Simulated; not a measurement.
Debugging vertical energies of changing the electron count of C₂HBrCl₂, SMILES ClC(Cl)=CBr (the DFT code, driven from Python).

`ip_c2hbrcl2.py`
```python
# -*- coding: utf-8 -*-
"""Vertical ionisation energy of C2HBrCl2."""

import dft as az
from ase import Atoms

BASIS = "def2-TZVP"
XC = "PBE"
VDW = "d3bj"


def single_point(molecule, charge=0, unpaired=0):
    calc = molecule.calculation().basis(gaussian=BASIS).functional(XC, dispersion=VDW)
    if charge:
        calc = calc.charge(charge)
    if unpaired:
        calc = calc.spin("collinear", total=unpaired)
    return calc.run().report()["free_energy_ev"]

atoms = Atoms(["Cl", "C", "Cl", "C", "Br", "H"], positions=[
    (-0.9405, -1.8271, -0.5344),
    (0.0166, -0.6194, 0.228),
    (0.9706, -1.1739, 1.526),
    (0.1476, 0.6806, -0.1358),
    (-0.8749, 1.4916, -1.5121),
    (0.7227, 1.3842, 0.3821),
])
mol = az.Crystal.molecule_from_ase(atoms)

# total-energy differences at one geometry
parent = single_point(mol, 0, 0)
cation = single_point(mol, 1, 1)
print(f"E(N)   = {parent:.5f} eV")
print(f"E(N-1) = {cation:.5f} eV  (1 unpaired)")
print(f"vertical ionisation energy {cation - parent:.3f} eV")
```

Running `python ip_c2hbrcl2.py` prints:
```text
Traceback (most recent call last):
  File "ip_c2hbrcl2.py", line 31, in <module>
    parent = single_point(mol, 0, 0)
  File "ip_c2hbrcl2.py", line 18, in single_point
    return calc.run().report()["free_energy_ev"]
           ~~~~~~~~~~~~~~~~~^^
TypeError: 'dict' object is not callable
```

Find the fault and give the corrected script.

The fault: report is a dict, not a method. Mended:

```diff
--- before
+++ after
@@ -17,3 +17,3 @@
         calc = calc.spin("collinear", total=unpaired)
-    return calc.run().report()["free_energy_ev"]
+    return calc.run().report["free_energy_ev"]
```

With that change:

Output of `python ip_c2hbrcl2.py`:
```text
E(N)   = -97159.49753 eV
E(N-1) = -97150.55174 eV  (1 unpaired)
vertical ionisation energy 8.946 eV
```

Notes:
- Total energies depend on the basis set; only differences at equal settings carry meaning.
- The geometry is a force-field or estimated start, not a minimum of this method, and the basis set is short of its limit. All parts are taken at fixed geometry, without zero-point energy. At an unrelaxed start these energies can be a whole eV from those at the minimum, and a small affinity can change sign.
- The whole script took 26 s on 1 thread of Arm Neoverse V1, with other jobs on the host, peak memory 0.42 GiB.
